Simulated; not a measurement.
**HfSb4Mo: a single-point run**

Aim: a sound single-point run of HfSb4Mo. The structure is shown as the input types it.

Method: density functional or hybrid calculation with the settings of its input, plane waves (as first typed).

2 further runs of the same task are left out: 1 that didn't finish, 1 set aside as unsound or not needed.

### Step 1. The system as given

The structure is monoclinic, space group Cm (No. 8). Conventional cell: a = 10.312 Å, b = 3.668 Å, c = 8.439 Å, α = 90.00°, β = 119.68°, γ = 90.00°. Hf (site symmetry m) is surrounded by 8 Sb at 2.94 to 3.01 Å and 1 Mo at 3.20 Å. Sb (site symmetry m) is surrounded by 3 Sb at 2.82 to 3.05 Å and 1 Mo at 2.85 Å and 2 Hf at 2.94 Å. Sb (site symmetry m) is surrounded by 2 Mo at 2.79 Å and 3 Sb at 2.82 to 3.05 Å and 1 Hf at 2.97 Å. Sb (site symmetry m) has 2 Mo at 2.87 Å and 3 Hf at 2.98 to 3.01 Å and 3 Sb at 3.28 to 3.30 Å as nearest neighbours. Around Sb (site symmetry m) lie 3 Mo at 2.91 to 3.01 Å and 2 Hf at 2.98 Å and 3 Sb at 3.28 to 3.30 Å. Around Mo (site symmetry m) lie 8 Sb at 2.79 to 3.01 Å and 1 Hf at 3.20 Å.

As a file:

```cif
data_structure
_symmetry_space_group_name_H-M 'Cm'
_symmetry_Int_Tables_number 8
_cell_length_a 10.3124
_cell_length_b 3.6683
_cell_length_c 8.4390
_cell_angle_alpha 90.000
_cell_angle_beta 119.677
_cell_angle_gamma 90.000
_cell_volume 277.36
loop_
_atom_site_label
_atom_site_type_symbol
_atom_site_symmetry_multiplicity
_atom_site_Wyckoff_symbol
_atom_site_fract_x
_atom_site_fract_y
_atom_site_fract_z
_atom_site_occupancy
Hf1 Hf 2 a 0.65142 0.50000 0.19079 1
Sb1 Sb 2 a 0.85919 0.00000 0.47733 1
Sb2 Sb 2 a 0.15658 0.00000 0.54638 1
Sb3 Sb 2 a 0.89545 0.50000 0.09382 1
Sb4 Sb 2 a 0.09088 0.50000 0.88369 1
Mo1 Mo 2 a 0.34752 0.50000 0.80800 1
```

### Step 2. The calculation

File input.yaml:

```yaml
crystal:
  lattice:
    - [5.1561778877, -1.8341387654, -5.17785e-05]
    - [5.1561778877, 1.8341387654, -5.17785e-05]
    - [-4.1781856282, 0.0, 7.3321270816]
  atoms:
    - { symbol: Hf, position: [0.1514229061, 0.1514229061, 0.1907900165] }
    - { symbol: Sb, position: [0.859189788, 0.859189788, 0.4773333436] }
    - { symbol: Sb, position: [0.1565848274, 0.1565848274, 0.5463806475] }
    - { symbol: Sb, position: [0.3954549629, 0.3954549629, 0.0938151182] }
    - { symbol: Sb, position: [0.5908753201, 0.5908753201, 0.8836852741] }
    - { symbol: Mo, position: [0.8475168856, 0.8475168856, 0.8079966102] }
kpoints:
  mp_grid: { grid: [6, 6, 2] }
hamiltonian:
  xc: pbe
scf:
  occupations: { method: fermi_dirac, width: 0.02 }
  n_extra_bands: 5
  max_iter: 54
output:
  forces: true
  stress: true
  eigenvalues: true
basis:
  ecutrho_ratio: 2
```

Launch:

```console
$ dft run input.yaml --threads 4 --pin off --max-ram 4608MiB --backend cpu --events-out ev --progress --plain --runs-dir out
```

What happens when this is run?

The program finished normally, with warnings (cutoff below recommended). Its log warns: «basis.ecutrho_ratio = 2 (ecutrho = 840 eV) is below the records' recommended 1680 eV»

The suspect setting: basis.ecutrho_ratio is 2. The density grid can't hold the products of the orbitals.

Run again and compare: delete basis.ecutrho_ratio (the default then holds).

Time and hardware: of two timed runs behind this (inputs of 6 atoms), the shorter took 9.4 s of wall time and the longer 9.6 s, on 4 threads of Intel Xeon at 2.5 GHz (Skylake/Cascade Lake). Among them: PBE single point, 9.6 s. The hosts were shared with other jobs. The program was a development build.
